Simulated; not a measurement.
# SrSn2Hg2: a trial structure relaxed, part 3 of 3

Where does SrSn2Hg2 go from the start given, ThCr2Si2 type (I4/mmm, No. 139)?

DFT PBE, scalar-relativistic, plane waves, PAW. The steps go on from the part before.

### 4 Full relaxation

Input file input.yaml:

```yaml
crystal:
  lattice:
    - [-2.4133035133, 2.4133035133, 6.350916923]
    - [2.4133035133, -2.4133035133, 6.350916923]
    - [2.4133035133, 2.4133035133, -6.350916923]
  atoms:
    - { symbol: Sr, position: [0.0, 0.0, 0.0] }
    - { symbol: Sn, position: [0.25, 0.75, 0.5] }
    - { symbol: Sn, position: [0.75, 0.25, 0.5] }
    - { symbol: Hg, position: [0.6087684556, 0.6087684556, 0.0] }
    - { symbol: Hg, position: [0.3912315444, 0.3912315444, 0.0] }
basis:
  ecutwfc: 420
kpoints:
  mp_grid: { grid: [12, 12, 12] }
hamiltonian:
  xc: pbe
scf:
  occupations: { method: gaussian, width: 0.1 }
output:
  forces: true
  stress: true
  eigenvalues: true
relax:
  adjacent_minimum: "off"
  f_tol: 0.01
  max_steps: 80
  cell: { stress_tol: 0.05 }
```

On the command line:

```
$ dft run input.yaml --threads 1 --pin off --max-ram 2560MiB --backend cpu --events-out ev --progress --plain --runs-dir out
```

Output:

```text
Warning: RAYON_NUM_THREADS=1 ignored (pool sized by the plan → 1); use --threads N
basis.fft_grid_basis auto: the FFT boxes are laid along the combinations [[1, 0, 1], [0, 1, 1], [0, 0, 1]] of the cell's own vectors, 4.827, 4.827 and 7.210 Å long. The dense box has 36×36×50 points. Along the cell's own vectors, as sized, it would have 50×50×50, 1.93 times as many. Of the 16 symmetry operations that the crystal satisfies within crystal.symmetry.tolerance (time reversal apart; of a slab, those that keep its plane) the dense box along the cell's own vectors carries 16, and the one as laid loses 12 of those. basis.fft_grid_basis: typed keeps the cell's own vectors: state it where this run's energies or levels are differenced outside the engine with another run's, or held beside a run that keeps those vectors.
Engine: dft, aarch64-unknown-linux-gnu
Pseudopotentials: kind: paw
Pseudopotential: Sr, paw, valence charge 10, recommended cutoff 420 eV (normal), Sr.paw
Pseudopotential: Sn, paw, valence charge 14, recommended cutoff 420 eV (normal), Sn.paw
Pseudopotential: Hg, paw, valence charge 20, recommended cutoff 420 eV (normal), Hg.paw
Functional definition: PBE
  parameter kappa = 0.804
  parameter beta = 0.06672455060314922
  exchange = pbe_x(kappa = kappa, mu = beta*pi^2/3)
  correlation = pbe_c(beta = beta)
Crystal: 5 atoms, lattice volume = 147.952 Å³
Basis set: ecut = 420 eV, 2865 PW (Γ), FFT grids on a1+a3, a2+a3, a3, exchange–correlation on 72×72×100 points (8 copies of the dense FFT grid, shifted against one another)
Bands: 47, of which v1, the nominal top of the filled ones, is band 39 counted from 1 (38 counted from 0)
Symmetry: 16 space group operations
Space group: I4/mmm (ITA 139), of the structure as read, at distance tolerance 5.3e-5 Å
k-points: 163 of 1728
Non-local potential: Sr, projectors of the file, l = 0: 3, l = 1: 2, l = 2: 2
Non-local potential: Sn, projectors of the file, l = 0: 2, l = 1: 2, l = 2: 2, l = 3: 2
Non-local potential: Hg, projectors of the file, l = 0: 3, l = 1: 2, l = 2: 2, l = 3: 1
PAW form: soft (Blöchl's): semilocal exchange-correlation on the pseudo side does not see the compensation charge
PAW one-centre angular grid: Sr, 110 points (default); XC on 64 Gauss nodes
PAW one-centre angular grid: Sn, 590 points (default); XC on 64 Gauss nodes
PAW one-centre angular grid: Hg, 590 points (default); XC on 64 Gauss nodes
Initial density: superposition of atomic densities (neutral atoms: chi_scale 0, normalization atom), corrected by the library's trained network
Initial wavefunctions: pseudopotential atomic-orbital guess
Functional: x = pbe(κ = 0.804, μ = 0.2195149727645171), c = pbe(β = 0.06672455060314922)
SCF iter   1: F=—  HF=-43221.109605 eV  |F-HF|=—  |Δ(HF+E_count)|=         —  Δρ=1.57e-3  dr2=4.48e-3  ethr=1.77e-3  ⟨swp⟩=8.6  Hψ=34471  notcnv=0
preconditioner: auto → Kerker (q_TF=auto, 2.452 Å⁻¹)  [metal: Δε(μ)=0.003 eV  Ē_g=14.963 eV  σ=0.100 eV  W_gap=0.02  n_scr=32 (ndim 8)  ℏωp=23.6 eV  f_vac=0.004  D(μ)=1.61/eV (n_scr^D=10)]
SCF iter   2: F=—  HF=-43221.112747 eV  |F-HF|=—  |Δ(HF+E_count)|=   3.14e-3  Δρ=1.11e-3  dr2=4.62e-3  ethr=5.74e-6  ⟨swp⟩=3.5  Hψ=17204  notcnv=0
SCF iter   3: F=—  HF=-43221.112664 eV  |F-HF|=—  |Δ(HF+E_count)|=   8.21e-5  Δρ=5.98e-4  dr2=1.99e-3  ethr=5.74e-6  ⟨swp⟩=1.8  Hψ=7514  notcnv=0
SCF iter   4: F=—  HF=-43221.112449 eV  |F-HF|=—  |Δ(HF+E_count)|=   2.15e-4  Δρ=1.91e-4  dr2=2.95e-4  ethr=2.55e-6  ⟨swp⟩=2.0  Hψ=8216  notcnv=0
SCF iter   5: F=—  HF=-43221.112401 eV  |F-HF|=—  |Δ(HF+E_count)|=   4.81e-5  Δρ=1.03e-4  dr2=6.26e-5  ethr=3.78e-7  ⟨swp⟩=2.0  Hψ=7960  notcnv=0
SCF iter   6: F=—  HF=-43221.112387 eV  |F-HF|=—  |Δ(HF+E_count)|=   1.41e-5  Δρ=5.77e-5  dr2=1.72e-5  ethr=8.03e-8  ⟨swp⟩=2.0  Hψ=7938  notcnv=0
SCF iter   7: F=—  HF=-43221.112382 eV  |F-HF|=—  |Δ(HF+E_count)|=   4.54e-6  Δρ=2.14e-5  dr2=2.11e-6  ethr=2.21e-8  ⟨swp⟩=2.6  Hψ=10832  notcnv=0
SCF iter   8: F=—  HF=-43221.112382 eV  |F-HF|=—  |Δ(HF+E_count)|=   5.26e-7  Δρ=8.35e-6  dr2=4.10e-7  ethr=2.70e-9  ⟨swp⟩=2.0  Hψ=8647  notcnv=0
SCF iter   9: F=-43221.112382 eV  HF=-43221.112382 eV  |F-HF|=2.12e-8  |Δ(HF+E_count)|=   1.20e-7  Δρ=3.57e-6  dr2=3.27e-8  ethr=1.28e-10  ⟨swp⟩=9.0  Hψ=37763  notcnv=0
SCF 1 converged in 9 iterations: F = -43221.112382 eV  dr2 = 3.27e-8
relax step   1: F+E_penalty+E_count = -43221.11238171 eV  Δ(F+E_penalty+E_count) = +0.000e0 eV  max|allowed force component| = 4.023e-3 eV/Å  Δτ_max = 0.0000 Å  P = -0.060 GPa  Ω = 147.952 Å³  (9 SCF iters, dr2 threshold 1.00e-7 eV, accepted)
Crystal: 5 atoms, lattice volume = 147.618 Å³
Basis set: ecut = 420 eV, 2881 PW (Γ), FFT grids on a1+a3, a2+a3, a3, exchange–correlation on 72×72×100 points (8 copies of the dense FFT grid, shifted against one another)
Initial density: handed on by an earlier stage of this run
Initial wavefunctions: those handed on with the density
iter 1 solved again at ethr=2.04e-7 eV; its pass at ethr=3.10e-3 eV (dr2=1.59e-4 eV) is discarded
SCF iter   1: F=—  HF=-43221.114243 eV  |F-HF|=—  |Δ(HF+E_count)|=         —  Δρ=2.94e-4  dr2=1.51e-4  ethr=2.04e-7  ⟨swp⟩=3.4  Hψ=41736  notcnv=0
preconditioner: auto → Kerker (q_TF=auto, 2.453 Å⁻¹)  [metal: Δε(μ)=0.021 eV  Ē_g=14.991 eV  σ=0.100 eV  W_gap=0.12  n_scr=32 (ndim 8)  ℏωp=23.7 eV  f_vac=0.000  D(μ)=1.55/eV (n_scr^D=2)]
SCF iter   2: F=—  HF=-43221.114221 eV  |F-HF|=—  |Δ(HF+E_count)|=   2.21e-5  Δρ=1.76e-4  dr2=6.21e-5  ethr=1.94e-7  ⟨swp⟩=1.0  Hψ=7665  notcnv=0
SCF iter   3: F=—  HF=-43221.114209 eV  |F-HF|=—  |Δ(HF+E_count)|=   1.19e-5  Δρ=3.93e-5  dr2=7.10e-6  ethr=7.96e-8  ⟨swp⟩=2.0  Hψ=10261  notcnv=0
SCF iter   4: F=—  HF=-43221.114208 eV  |F-HF|=—  |Δ(HF+E_count)|=   1.17e-6  Δρ=1.56e-5  dr2=1.13e-6  ethr=9.10e-9  ⟨swp⟩=2.0  Hψ=10904  notcnv=0
SCF iter   5: F=-43221.114208 eV  HF=-43221.114208 eV  |F-HF|=2.78e-8  |Δ(HF+E_count)|=   2.11e-7  Δρ=4.63e-6  dr2=6.28e-8  ethr=2.15e-10  ⟨swp⟩=5.9  Hψ=34821  notcnv=0
SCF 2 converged in 5 iterations: F = -43221.114208 eV  dr2 = 6.28e-8
relax step   2: F+E_penalty+E_count = -43221.11420785 eV  Δ(F+E_penalty+E_count) = -1.826e-3 eV  max|allowed force component| = 8.332e-3 eV/Å  Δτ_max = 0.0042 Å  P = +0.023 GPa  Ω = 147.618 Å³  energy of the carried Pulay correction = +6.092e-5 eV  (5 SCF iters, dr2 threshold 1.68e-7 eV, accepted)
Crystal: 5 atoms, lattice volume = 147.718 Å³
iter 1 solved again at ethr=5.04e-7 eV; its pass at ethr=3.10e-3 eV (dr2=3.93e-4 eV) is discarded
SCF iter   1: F=—  HF=-43221.114549 eV  |F-HF|=—  |Δ(HF+E_count)|=         —  Δρ=2.62e-4  dr2=1.20e-4  ethr=5.04e-7  ⟨swp⟩=3.0  Hψ=37772  notcnv=0
preconditioner: auto → Kerker (q_TF=auto, 2.453 Å⁻¹)  [metal: Δε(μ)=0.006 eV  Ē_g=14.990 eV  σ=0.100 eV  W_gap=0.04  n_scr=32 (ndim 8)  ℏωp=23.7 eV  f_vac=0.000  D(μ)=1.54/eV (n_scr^D=2)]
SCF iter   2: F=—  HF=-43221.114537 eV  |F-HF|=—  |Δ(HF+E_count)|=   1.15e-5  Δρ=1.51e-4  dr2=4.25e-5  ethr=1.54e-7  ⟨swp⟩=1.6  Hψ=7776  notcnv=0
SCF iter   3: F=—  HF=-43221.114529 eV  |F-HF|=—  |Δ(HF+E_count)|=   8.29e-6  Δρ=2.29e-5  dr2=1.02e-6  ethr=5.45e-8  ⟨swp⟩=2.0  Hψ=10426  notcnv=0
SCF iter   4: F=—  HF=-43221.114529 eV  |F-HF|=—  |Δ(HF+E_count)|=   1.13e-7  Δρ=7.39e-6  dr2=1.26e-7  ethr=1.31e-9  ⟨swp⟩=2.0  Hψ=11121  notcnv=0
SCF iter   5: F=-43221.114529 eV  HF=-43221.114529 eV  |F-HF|=3.04e-9  |Δ(HF+E_count)|=   6.56e-9  Δρ=2.47e-6  dr2=1.54e-8  ethr=7.06e-11  ⟨swp⟩=7.0  Hψ=30081  notcnv=0
SCF 3 converged in 5 iterations: F = -43221.114529 eV  dr2 = 1.54e-8
relax step   3: F+E_penalty+E_count = -43221.11452897 eV  Δ(F+E_penalty+E_count) = -3.211e-4 eV  max|allowed force component| = 9.584e-3 eV/Å  Δτ_max = 0.0046 Å  P = -0.010 GPa  Ω = 147.718 Å³  energy of the carried Pulay correction = +4.189e-5 eV  (5 SCF iters, dr2 threshold 5.51e-8 eV, accepted)
Initial wavefunctions: pseudopotential atomic-orbital guess (no wavefunctions were taken with the density)
iter 1 solved again at ethr=6.57e-7 eV; its pass at ethr=3.10e-3 eV (dr2=5.13e-4 eV) is discarded
SCF iter   1: F=—  HF=-43221.114336 eV  |F-HF|=—  |Δ(HF+E_count)|=         —  Δρ=9.84e-5  dr2=3.71e-7  ethr=6.57e-7  ⟨swp⟩=3.9  Hψ=52842  notcnv=0
eigensolver tolerance schedule: the retry pair's looser diagonalisation over-reported the residual by 1380.99 of it (diagonalisation noise at 0.41 of the residual, at the tolerance the schedule requests for it); recorded, not acted on — ethr = c·dr2/N_el stays at c = 1.0e-1
preconditioner: auto → Kerker (q_TF=auto, 2.453 Å⁻¹)  [metal: Δε(μ)=0.006 eV  Ē_g=14.989 eV  σ=0.100 eV  W_gap=0.03  n_scr=32 (ndim 8)  ℏωp=23.7 eV  f_vac=0.000  D(μ)=1.54/eV (n_scr^D=2)]
SCF iter   2: F=—  HF=-43221.114449 eV  |F-HF|=—  |Δ(HF+E_count)|=   1.13e-4  Δρ=4.99e-5  dr2=9.45e-8  ethr=4.76e-10  ⟨swp⟩=3.5  Hψ=18526  notcnv=0
SCF iter   3: F=—  HF=-43221.114488 eV  |F-HF|=—  |Δ(HF+E_count)|=   3.84e-5  Δρ=1.51e-6  dr2=2.24e-9  ethr=1.21e-10  ⟨swp⟩=2.0  Hψ=10874  notcnv=0
SCF iter   4: F=—  HF=-43221.114488 eV  |F-HF|=—  |Δ(HF+E_count)|=   1.92e-8  Δρ=6.01e-7  dr2=9.94e-10  ethr=2.87e-12  ⟨swp⟩=1.5  Hψ=9032  notcnv=0
SCF iter   5: F=—  HF=-43221.114488 eV  |F-HF|=—  |Δ(HF+E_count)|=  9.17e-10  Δρ=1.56e-7  dr2=6.24e-11  ethr=1.27e-12  ⟨swp⟩=2.0  Hψ=10821  notcnv=0
SCF iter   6: F=-43221.114488 eV  HF=-43221.114488 eV  |F-HF|=0.00e0  |Δ(HF+E_count)|=  2.91e-11  Δρ=7.15e-8  dr2=1.07e-11  ethr=1.00e-12  ⟨swp⟩=6.9  Hψ=30725  notcnv=0
SCF 4 converged in 6 iterations: F = -43221.114488 eV  dr2 = 1.07e-11
relax step   4: F+E_penalty+E_count = -43221.11448755 eV  Δ(F+E_penalty+E_count) = +4.142e-5 eV  max|allowed force component| = 9.574e-3 eV/Å  Δτ_max = 0.0000 Å  P = -0.010 GPa  Ω = 147.718 Å³  stress off target by 1.03e-2 GPa  SCF on the basis re-selected at this cell (its energy is not comparable with the rows above)  (6 SCF iters)
basis re-selected at this cell: Δ(F+E_penalty+E_count) = +4.142e-5 eV, ΔP = -0.000 GPa vs the last step (what re-selecting the basis moved, of the pressure what is left beyond the Pulay correction that the steps carried, after the strain that the cell walked since its last selection, with what the two solves' SCF thresholds leave and, on support functions, any second-order correction that the steps lacked; it is no measure of the basis error at this ecutwfc). This SCF's stress stands 1.03e-2 GPa from its target on what of the cell is left free (relax.cell.stress_tol is 5.00e-2 GPa) and its largest allowed force component is 9.57e-3 eV/Å (relax.f_tol is 1.00e-2 eV/Å): within both
SCF converged after 6 iterations
Free energy (F): -43221.114488 eV
Harris-Foulkes:  -43221.114488 eV  (|F-HF|=0.00e0)
Internal energy: -43221.106779 eV  (E = F + TS)
E sigma→0 (E₀):  -43221.110633 eV
Entropy (-TS):   -0.007709 eV (-1.542 meV/atom)
Fermi energy:    10.961028 eV
--- Per-component energies (eV) ---
  E_band       = -1200.295180
  E_kinetic    = 1823.026543
  E_local      = -9182.006024  (includes V_loc(G=0)·N_el)
  E_nonlocal   = 277.433096
  E_hartree    = 4195.175766
  E_xc         = -1380.329372
  E_vxc        = -880.115610  (∫ρ·V_xc dr)
  E_paw        = -30852.756619  (= ΣΔE_a)
  E_vpaw       = -1628.986529  (= ΣTr[D̂ρ^β])
  E_aug_tail   = 0.001864  (compensation charges beyond the density's cutoff)
  E_ewald      = -8101.652031
  E_smearing   = -0.007709  (= −TS)
  E_closure    = 0.000000  (closes the sum)
  Σ components = -43221.114488   (vs F -43221.114488, Δ=0.00e0)
--- Forces (eV/Å), atoms counted from 1 ---
  atom   1  Sr    -0.00000000     0.00000000    -0.00000000
  atom   2  Sn     0.00000000     0.00000000     0.00000000
  atom   3  Sn    -0.00000000     0.00000000     0.00000000
  atom   4  Hg     0.00000000    -0.00000000     0.00957416
  atom   5  Hg    -0.00000000    -0.00000000    -0.00957416
  max |Σ_I F_I| component: 2.43e-17 eV/Å
--- Stress (GPa, compression-positive) ---
       -0.010327      -0.000000       0.000000
       -0.000000      -0.010327       0.000000
        0.000000       0.000000      -0.009164
  P = ⅓ Tr σ = -0.0099 GPa (-0.099 kbar)
--- Band table (eV; the first three rows and the last of 163) ---
  k-point 0: bands = ["-104.6212", "-104.6188", "-53.0909", "-53.0430", "-53.0430", "-53.0377", "-53.0377", "-53.0269", "-25.7121", "-10.7163", "-10.6705", "-10.5955", "-10.5955", "-10.5875", "-10.5741", "-10.5513", "-10.5513", "-10.5095", "-10.5064", "-7.6991", "-7.6634", "-7.6634", "0.8499", "2.7914", "3.1249", "3.1249", "3.1296", "3.2735", "3.4755", "3.6282", "3.6282", "3.6324", "3.8122", "6.1719", "6.3279", "6.9033", "9.0555", "9.0555", "11.5960", "12.1099", "12.3273", "12.3273", "13.4162", "14.4128", "14.5052", "14.5052", "14.5140"]
  k-point 1: bands = ["-104.6212", "-104.6188", "-53.0909", "-53.0430", "-53.0430", "-53.0377", "-53.0377", "-53.0269", "-25.7120", "-10.7097", "-10.6669", "-10.5960", "-10.5924", "-10.5845", "-10.5769", "-10.5548", "-10.5511", "-10.5169", "-10.5089", "-7.6984", "-7.6660", "-7.6654", "0.9317", "2.7904", "3.1013", "3.1228", "3.1234", "3.2888", "3.4753", "3.5984", "3.6253", "3.6558", "3.8344", "6.1475", "6.3973", "6.5961", "8.9324", "9.5767", "11.0083", "11.5095", "12.4331", "12.9623", "13.4490", "14.1890", "14.4428", "14.5250", "14.5498"]
  k-point 2: bands = ["-104.6212", "-104.6188", "-53.0909", "-53.0430", "-53.0430", "-53.0377", "-53.0377", "-53.0269", "-25.7117", "-10.6931", "-10.6570", "-10.5972", "-10.5856", "-10.5827", "-10.5751", "-10.5642", "-10.5506", "-10.5425", "-10.5097", "-7.6965", "-7.6725", "-7.6709", "1.1673", "2.7830", "3.0200", "3.1168", "3.1407", "3.3315", "3.4735", "3.5674", "3.6205", "3.6770", "3.8902", "6.0689", "6.0840", "6.5355", "8.7294", "10.2562", "10.4541", "10.7078", "12.3480", "13.1463", "13.7868", "14.0954", "14.2872", "14.5536", "14.6262"]
  k-point 162: bands = ["-104.6212", "-104.6188", "-53.0909", "-53.0430", "-53.0430", "-53.0377", "-53.0377", "-53.0269", "-25.7121", "-10.7163", "-10.6705", "-10.5953", "-10.5953", "-10.5876", "-10.5741", "-10.5514", "-10.5514", "-10.5096", "-10.5065", "-7.7014", "-7.6638", "-7.6638", "1.1407", "2.6767", "2.9774", "2.9926", "2.9926", "3.4423", "3.4839", "3.6235", "3.8257", "3.8257", "3.9958", "4.0167", "6.8815", "8.7808", "8.7808", "10.4707", "11.0363", "11.5522", "12.6487", "12.6719", "12.6719", "12.9105", "14.3845", "14.3845", "14.5220"]
--- Relaxed structure (3 steps of the walk, 3 accepted, 1 SCFs on fresh bases) ---
  F+E_penalty+E_count = -43221.11448755 eV   max|allowed force component| = 9.574e-3 eV/Å   (the final SCF, on the basis selected at the relaxed cell)
  cell:  # Å, volume = 147.7184 Å³
    - [-2.400816437206685, 2.400816437206685, 6.407030148396898]
    - [2.400816437206685, -2.400816437206685, 6.407030148396898]
    - [2.400816437206685, 2.400816437206685, -6.407030148396898]
  atoms:
    - { symbol: Sr, position: [4.0971803686199953e-20, 4.0971803686199965e-20, -1.016263143048241e-35] }
    - { symbol: Sn, position: [0.25, 0.75, 0.5] }
    - { symbol: Sn, position: [0.75, 0.25, 0.5] }
    - { symbol: Hg, position: [0.6080772977120233, 0.6080772977120233, 3.7884883356002545e-35] }
    - { symbol: Hg, position: [0.3919227022879768, 0.3919227022879768, 3.620988741861e-36] }
```

Wall time 4.5 min (1 thread of Arm Neoverse V1, shared host); peak memory 0.94 GiB.

The steps of the relaxation:

```csv
step,E - E(step 1) (eV/cell),largest force component (eV/Å),pressure (GPa),volume (Å³)
1,0.0000,0.0040,-0.06,147.95
2,-0.0018,0.0083,0.02,147.62
3,-0.0021,0.0096,-0.01,147.72
4,-0.0021,0.0096,-0.01,147.72
```

Step 1 is the start. Step 4 repeats the geometry before it on a plane-wave basis chosen anew for that cell, so its energy need not be comparable with the rows above.

Lengths and angles in the start's conventional setting:

|  | before | after | change |
| --- | --- | --- | --- |
| a (Å) | 4.827 | 4.802 | -0.5 % |
| b (Å) | 4.827 | 4.802 | -0.5 % |
| c (Å) | 12.702 | 12.814 | +0.9 % |
| volume (Å³/atom) | 29.59 | 29.54 | -0.2 % |
| shortest distance (Å) | 2.763 | 2.770 | +0.2 % |
| space group (0.01 Å) | I4/mmm | I4/mmm | same |

The run keeps the 16 symmetry operations of the start, so it could not have lowered the symmetry.

### 5 Results

This closing draws on all 3 parts. Changes of volume or cell count from the first structure of part 1.

Formation energies count from the elements, computed with the same settings in runs not shown here.

```
                          quantity                                                                       value
               cell (conventional)  a = 4.802 Å, b = 4.802 Å, c = 12.814 Å, α = 90.00°, β = 90.00°, γ = 90.00°
                       space group                                                            I4/mmm (No. 139)
                            volume                                                               29.54 Å³/atom
                   gap on the mesh                                                                none (metal)
formation energy from the elements                                                              -0.316 eV/atom
```

In words: The space group stayed I4/mmm, and from the first guess the volume went from 28.20 to 29.54 Å³/atom. With -0.32 eV/atom it lies under the elements, which doesn't yet make it stable against other compounds of them. Spin-orbit coupling is left out for Hg.
